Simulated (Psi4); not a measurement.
# C2H5NSi (SMILES C[SiH2]C#N): wB97X-V/cc-pVDZ

What is the vertical singlet–triplet gap of C2H5NSi at wB97X-V/cc-pVDZ? 

Program for the calculation: Psi4 1.11.

## 1. The system as given

C2H5NSi: 9 atoms, total charge 0, spin state singlet. As SMILES, `C[SiH2]C#N`. The shape is that of a PBE0-D4/def2-TZVP optimisation.

Bond lengths: C1–Si2 1.859 Å, Si2–C3 1.855 Å, C3–N4 1.152 Å, C1–H5 1.092 Å, C1–H6 1.092 Å, C1–H7 1.092 Å, Si2–H8 1.482 Å, Si2–H9 1.482 Å. Some angles: C1–Si2–C3 108.8°, Si2–C3–N4 178.8°, C1–Si2–H8 112.7°, C1–Si2–H9 112.7°, C3–Si2–H8 106.1°, C3–Si2–H9 106.1°, Si2–C1–H5 110.7°, Si2–C1–H6 110.7°, Si2–C1–H7 110.1°, H8–Si2–H9 110.0°.

## 2. The energy at wB97X-V/cc-pVDZ

calc.in reads:

```
memory 1600 mb

molecule geom {
  0 1
  C
  Si 1 r2
  C 2 r3 1 a3
  N 3 r4 1 a4 2 d4
  H 1 r5 2 a5 3 d5
  H 1 r6 5 a6 2 d6
  H 1 r7 5 a7 6 d7
  H 2 r8 3 a8 1 d8
  H 2 r9 8 a9 3 d9

  r2 = 1.858747
  r3 = 1.855124
  a3 = 108.81848
  r4 = 1.152026
  a4 = 143.19293
  d4 = 179.99882
  r5 = 1.091571
  a5 = 110.7047
  d5 = 60.2198
  r6 = 1.091609
  a6 = 108.44377
  d6 = 121.63369
  r7 = 1.092483
  a7 = 108.40046
  d7 = 117.4925
  r8 = 1.481641
  a8 = 106.13938
  d8 = 121.50477
  r9 = 1.481742
  a9 = 109.97751
  d9 = -114.38814
  symmetry c1
}

set globals {
  basis                cc-pVDZ
  reference            rks
  puream               true
  e_convergence        1e-09
  d_convergence        1e-08
  scf_type             pk
  dft_radial_points    99
  dft_spherical_points 590
}

energy('wb97x-v')
```

The run is started by

```bash
$ psi4 -i calc.in -o calc.out -n 1
```

calc.out:

```text
[...]
  Running in c1 symmetry.
[...]
  Nuclear repulsion =  138.089047487053222
[...]
  Multiplicity = 1
[...]
  Nalpha       = 19
  Nbeta        = 19
[...]
    Number of basis functions: 85
[...]
   @RKS iter   1:  -423.23399784083574   -8.93031e-01   6.10589e-03 ADIIS/DIIS
[...]
   @RKS iter  12:  -423.37708354303572   -3.92220e-12   3.71496e-09 DIIS
[...]
    Orbital Energies [Eh]
    ---------------------
    Doubly Occupied:
       1A    -66.187677     2A    -14.428271     3A    -10.300911
       4A    -10.293453     5A     -5.427774     6A     -3.779410
       7A     -3.776940     8A     -3.776490     9A     -1.034064
      10A     -0.859251    11A     -0.710416    12A     -0.567381
      13A     -0.544546    14A     -0.524305    15A     -0.478853
      16A     -0.474814    17A     -0.462328    18A     -0.434640
      19A     -0.432583
[...]
  @RKS Final Energy:  -423.37708354303572
   => Energetics <=
    Nuclear Repulsion Energy =            138.0890474870532216
    One-Electron Energy =                -854.4156788237127103
    Two-Electron Energy =                 321.8515381194632141
    DFT Exchange-Correlation Energy =     -29.0561187154362770
    Empirical Dispersion Energy =           0.0000000000000000
    VV10 Nonlocal Energy =                  0.1541283895968711
    Total Energy =                       -423.3770835430357238
[...]
 Multipole Moments:
 ------------------------------------------------------------------------------------
     Multipole            Electronic (a.u.)      Nuclear  (a.u.)        Total (a.u.)
 ------------------------------------------------------------------------------------
 L = 1.  Multiply by 2.5417464519 to convert [e a0] to [Debye]
 Dipole X            :         -0.0003270            0.0002296           -0.0000974
 Dipole Y            :         -3.8986049            5.1573568            1.2587519
 Dipole Z            :          3.9468742           -4.7394923           -0.7926181
 Magnitude           :                                                    1.4875146
[...]
```

Wall time 1.9 min (1 thread of Intel Xeon 6975P-C (Granite Rapids), shared host); peak memory 1 GiB.

## 3. The triplet, same level

calc.dat reads:

```
memory 1600 mb

molecule molecule1 {
  0 3
  C     -0.672000     0.931100    -0.497500
  Si    -0.146800    -0.554600     0.488300
  C      1.638300    -0.910100     0.129800
  N      2.747300    -1.112400    -0.107600
  H     -0.554100     0.746100    -1.566800
  H     -0.072800     1.803400    -0.229800
  H     -1.721900     1.160400    -0.300900
  H     -0.893300    -1.779400     0.117000
  H     -0.236400    -0.330800     1.950300
  symmetry c1
  no_reorient
  no_com
}

set globals {
  reference uks
  puream true
  e_convergence 1e-09
  d_convergence 1e-08
  scf_type pk
  dft_radial_points 99
  dft_spherical_points 590
  maxiter 100
}

E = energy("wb97x-v/cc-pVDZ")
```

The run is started by

```bash
$ psi4 -i calc.dat -o calc.out -n 1
```

calc.out:

```text
[...]
  Running in c1 symmetry.
[...]
  Nuclear repulsion =  138.089028915188720
[...]
  Multiplicity = 3
[...]
  Nalpha       = 20
  Nbeta        = 18
[...]
    Number of basis functions: 85
[...]
   @UKS iter   1:  -422.77015280375144   -4.29187e-01   7.93684e-03 DIIS/ADIIS
[...]
   @UKS iter  27:  -423.11778702434356   -1.84855e-10   8.14379e-09 DIIS
[...]
   @S^2 Observed:                2.005174633E+00
[...]
    Orbital Energies [Eh]
    ---------------------
    Alpha Occupied:
       1A    -66.178761     2A    -14.460073     3A    -10.343433
       4A    -10.273747     5A     -5.416460     6A     -3.768280
       7A     -3.766373     8A     -3.764718     9A     -1.115962
      10A     -0.844855    11A     -0.716288    12A     -0.577175
      13A     -0.547958    14A     -0.533073    15A     -0.522914
      16A     -0.517448    17A     -0.489682    18A     -0.454264
      19A     -0.442798    20A     -0.187980
    Alpha Virtual:
      21A      0.049300    22A      0.125578    23A      0.144129
      24A      0.186630    25A      0.192051    26A      0.193583
[...]
  @UKS Final Energy:  -423.11778702434356
   => Energetics <=
    Nuclear Repulsion Energy =            138.0890289151887202
    One-Electron Energy =                -854.0107035066540675
    Two-Electron Energy =                 321.7260963137834437
    DFT Exchange-Correlation Energy =     -29.0762016606174711
    Empirical Dispersion Energy =           0.0000000000000000
    VV10 Nonlocal Energy =                  0.1539929139558200
    Total Energy =                       -423.1177870243435564
[...]
 Multipole Moments:
 ------------------------------------------------------------------------------------
     Multipole            Electronic (a.u.)      Nuclear  (a.u.)        Total (a.u.)
 ------------------------------------------------------------------------------------
 L = 1.  Multiply by 2.5417464519 to convert [e a0] to [Debye]
 Dipole X            :        -37.6824141           36.8405888           -0.8418253
 Dipole Y            :         26.4830534          -26.1264085            0.3566448
 Dipole Z            :         -7.2489445            7.2690205            0.0200760
 Magnitude           :                                                    0.9144772
[...]
```

It took 4.2 min on 1 thread of Intel Xeon 6975P-C (Granite Rapids), shared host; peak memory 1 GiB.

## 4. Summary of results

At wB97X-V/cc-pVDZ:

```
                                        quantity          value
                           singlet: total energy  -423.37708 Eh
                          singlet: dipole moment         3.78 D
                            singlet: HOMO energy      -11.77 eV
                            singlet: LUMO energy        2.09 eV
                          singlet: HOMO–LUMO gap       13.86 eV
                           triplet: total energy  -423.11779 Eh
                          triplet: dipole moment         2.32 D
     triplet: HOMO energy (highest over α and β)       -5.12 eV
      triplet: LUMO energy (lowest over α and β)       -4.58 eV
                                   triplet: ⟨S²⟩          2.005
vertical energy of the triplet above the singlet       7.056 eV
```

At this shape the triplet lies 7.06 eV (681 kJ/mol) above the singlet.
